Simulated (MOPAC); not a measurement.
# C2H6FOV (SMILES [CH3][V]([CH3])(=[O])[F]): PM6-D3H4

Aim: the vertical ionisation energy of C2H6FOV at PM6-D3H4, from 2 runs. 

Program for the calculation: MOPAC 23.2.5.

1 further run of the same task is left out (it didn't finish).

## 1. The molecule

C2H6FOV has 11 atoms, charge 0, and is taken as a singlet. As SMILES, `[CH3][V]([CH3])(=[O])[F]`. Geometry: optimised at PM6-D3H4.

Bond lengths: C1–V2 2.086 Å, V2–C3 2.086 Å, V2–O4 1.568 Å, V2–F5 1.715 Å, C1–H6 1.105 Å, C1–H7 1.103 Å, C1–H8 1.105 Å, C3–H9 1.103 Å, C3–H10 1.105 Å, C3–H11 1.105 Å. Some angles: C1–V2–C3 109.8°, C1–V2–O4 109.2°, C1–V2–F5 109.0°, C3–V2–O4 109.2°, C3–V2–F5 109.0°, O4–V2–F5 110.8°, V2–C1–H6 104.1°, V2–C1–H7 109.5°, V2–C1–H8 106.4°, V2–C3–H9 109.6°.

## 2. The harmonic vibrations at PM6-D3H4

File c2h6fov.mop:

```
PM6-D3H4 FORCE THERMO(200,600,200) AUX(PRECISION=6) THREADS=1
C2H6FOV charge 0

C -1.585330 1 0.604596 1 0.392243 1
V 0.246517 1 0.470226 1 -0.595749 1
C 1.374932 1 -1.083323 1 0.218471 1
O -0.008180 1 0.179833 1 -2.115471 1
F 1.098612 1 1.944348 1 -0.393311 1
H -1.310418 1 0.801820 1 1.444094 1
H -2.181734 1 1.423081 1 -0.045832 1
H -2.083191 1 -0.372675 1 0.259754 1
H 2.335202 1 -1.164242 1 -0.318921 1
H 0.769181 1 -1.999938 1 0.102188 1
H 1.508975 1 -0.794467 1 1.276489 1
```

Launch:

```console
$ mopac c2h6fov.mop
```

c2h6fov.out:

```text
MOPAC v23.2.5
PM6-D3H4 CALCULATION RESULTS
[...]
           Empirical Formula: C2 H6 O V F  =    11 atoms
      MOLECULAR POINT GROUP   :   Cs
[...]
 DIPOLE           X         Y         Z       TOTAL
 POINT-CHG.    -1.167     1.660    -0.121     2.033
 HYBRID        -0.293     0.417    -1.545     1.627
 SUM           -1.461     2.077    -1.667     3.037
          GRADIENT NORM =   0.01931
[...]
         ENERGY IS NOT MEANINGFULL. ZERO POINT ENERGY PRINTED
[...]
 FREQUENCY           -18.68         C  1 -- H  7         +17.1% (-99.9%)      0.0%
[...]
 FREQUENCY            42.83         C  1 -- H  7         +17.5% (996.0%)      0.2%
[...]
 FREQUENCY          2670.60         C  3 -- H  9         +29.9% ( 56.6%)     99.3%
[...]
 FREQUENCY          2671.41         C  1 -- H  7         +29.9% ( 56.7%)     99.3%
[...]
 FREQUENCY          2812.76         C  3 -- H  9         +19.8% ( 42.0%)     99.3%
[...]
 FREQUENCY          2815.07         C  1 -- H  7         +19.4% ( 41.5%)     99.1%
[...]
   TEMP. (K)   PARTITION FUNCTION   H.O.F.    ENTHALPY  HEAT CAPACITY ENTROPY
                                   KCAL/MOL   CAL/MOLE    CAL/K/MOL  CAL/K/MOL
 298.00  VIB.     0.1878D+04                  3926.9981    22.9095    28.1568
         ROT.     0.1546D+06                   888.2803     2.9808    26.7248
         INT.     0.2902D+09                  4815.2784    25.8903    54.8817
         TRA.     0.1208D+28                  1480.4672     4.9680    40.1584
         TOT.                      -89.260    6295.7456    30.8583    95.0401
 200.00  VIB.     0.1918D+03                  1937.8189    17.4386    20.1350
         ROT.     0.8499D+05                   596.1613     2.9808    25.5362
[...]
           FORCE CONSTANT IN CARTESIAN COORDINATES (Millidynes/A)
    ATOM   CHEMICAL       X               Y               Z
   NUMBER   SYMBOL  FORCE CONSTANT  FORCE CONSTANT  FORCE CONSTANT
      1       C        4.203496        5.625574        5.735526
      2       V        4.245475        4.720415        6.456617
      3       C        5.571271        4.257678        5.735648
      4       O        0.843304        1.410918        3.653912
      5       F        0.458869        0.747242        1.957642
      6       H        0.575048        1.425100        3.077613
      7       H        0.758626        3.754849        0.627161
      8       H        0.640058        1.466271        2.994997
      9       H        4.139776        0.373669        0.627193
     10       H        1.062344        1.044170        2.994811
[...]
 * JOB ENDED NORMALLY *
[...]
```

Run time: 0.24 s. Hardware: 1 thread of Arm Neoverse N1, shared host.

## 3. The doublet cation: the energy at PM6-D3H4

File input.mop:

```
PM6-D3H4 DOUBLET CHARGE=1 1SCF DISP UHF AUX(PRECISION=6) THREADS=1
C2H6FOV, PM6-D3H4

C     -1.585330 +1     0.604596 +1     0.392243 +1
V      0.246517 +1     0.470226 +1    -0.595749 +1
C      1.374932 +1    -1.083323 +1     0.218471 +1
O     -0.008180 +1     0.179833 +1    -2.115471 +1
F      1.098612 +1     1.944348 +1    -0.393311 +1
H     -1.310418 +1     0.801820 +1     1.444094 +1
H     -2.181734 +1     1.423081 +1    -0.045832 +1
H     -2.083191 +1    -0.372675 +1     0.259754 +1
H      2.335202 +1    -1.164242 +1    -0.318921 +1
H      0.769181 +1    -1.999938 +1     0.102188 +1
H      1.508975 +1    -0.794467 +1     1.276489 +1
```

Launch:

```console
$ mopac input.mop
```

input.out:

```text
MOPAC v23.2.5
PM6-D3H4 CALCULATION RESULTS
[...]
           Empirical Formula: C2 H6 O V F  =    11 atoms
      MOLECULAR POINT GROUP   :   Cs
[...]
     SCF FIELD WAS ACHIEVED
[...]
                              SUM =        105.04024 KCAL/MOL = FINAL HEAT OF FORMATION
          TOTAL ENERGY            =      -1186.67651 EV
          ELECTRONIC ENERGY       =      -3396.04505 EV
          CORE-CORE REPULSION     =       2209.36854 EV
          COSMO AREA              =        126.79 SQUARE ANGSTROMS
          COSMO VOLUME            =        117.86 CUBIC ANGSTROMS
          IONIZATION POTENTIAL    =         13.672513 EV
          ALPHA SOMO LUMO (EV)    =        -15.172 -5.693
          BETA  SOMO LUMO (EV)    =        -13.673 -7.822
          NO. OF ALPHA ELECTRONS  =         16
          NO. OF BETA  ELECTRONS  =         15
          MOLECULAR WEIGHT        =        116.0087         POINT GROUP:  Cs
[...]
                             CARTESIAN COORDINATES
   1    C       -1.585330000     0.604596000     0.392243000
   2    V        0.246517000     0.470226000    -0.595749000
   3    C        1.374932000    -1.083323000     0.218471000
   4    O       -0.008180000     0.179833000    -2.115471000
   5    F        1.098612000     1.944348000    -0.393311000
   6    H       -1.310418000     0.801820000     1.444094000
   7    H       -2.181734000     1.423081000    -0.045832000
   8    H       -2.083191000    -0.372675000     0.259754000
   9    H        2.335202000    -1.164242000    -0.318921000
  10    H        0.769181000    -1.999938000     0.102188000
  11    H        1.508975000    -0.794467000     1.276489000
           Empirical Formula: C2 H6 O V F  =    11 atoms
[...]
              NET ATOMIC CHARGES AND DIPOLE CONTRIBUTIONS
  ATOM NO.   TYPE          CHARGE      No. of ELECS.   s-Pop       p-Pop       d-Pop
    1          C          -0.441049        4.4410     1.14487     3.29617
    2          V           1.285745        3.7143     0.77609     0.57719     2.36098
    3          C          -0.441002        4.4410     1.14488     3.29612
    4          O          -0.292500        6.2925     1.69350     4.59899
    5          F          -0.284379        7.2844     1.91656     5.36782
    6          H           0.182332        0.8177     0.81767
    7          H           0.211850        0.7881     0.78815
    8          H           0.192407        0.8076     0.80759
    9          H           0.211916        0.7881     0.78808
   10          H           0.192203        0.8078     0.80780
   11          H           0.182476        0.8175     0.81752
 DIPOLE           X         Y         Z       TOTAL
 POINT-CHG.    -1.638    -3.227     3.433     4.988
 HYBRID         0.174     0.107     1.938     1.949
 SUM           -1.463    -3.120     5.371     6.382
[...]
                    (S**2)  =    0.978092
[...]
 * JOB ENDED NORMALLY *
[...]
```

Wall time 0.06 s (1 thread of Arm Neoverse N1, shared host).

## 4. What came out

At PM6-D3H4:

| quantity | value |
| --- | --- |
| run 2, PM6-D3H4: heat of formation | -89.3 kcal/mol |
| run 2, PM6-D3H4: lowest harmonic wavenumber | 19i cm⁻¹ (imaginary) |
| run 2, PM6-D3H4: highest harmonic wavenumber | 2815 cm⁻¹ |
| doublet cation: total energy | -43.60956 Eh |
| doublet cation: HOMO energy (over α and β) | -13.67 eV |
| doublet cation: LUMO energy (over α and β) | -7.82 eV |
| doublet cation: dispersion energy | -4.35 kJ/mol |
| doublet cation: heat of formation | 105.0 kcal/mol |
| doublet cation: ⟨S²⟩ | 0.978 |
| vertical ionisation energy (to the doublet cation) | 8.426 eV |

Removing an electron at fixed nuclei costs 8.43 eV (813 kJ/mol). 1 mode is imaginary (lowest 19i cm⁻¹); so small a value may be numerical noise or a very soft motion. ⟨S²⟩ (doublet cation) is 0.98 where a pure doublet has 0.75: the reference is spin-contaminated.
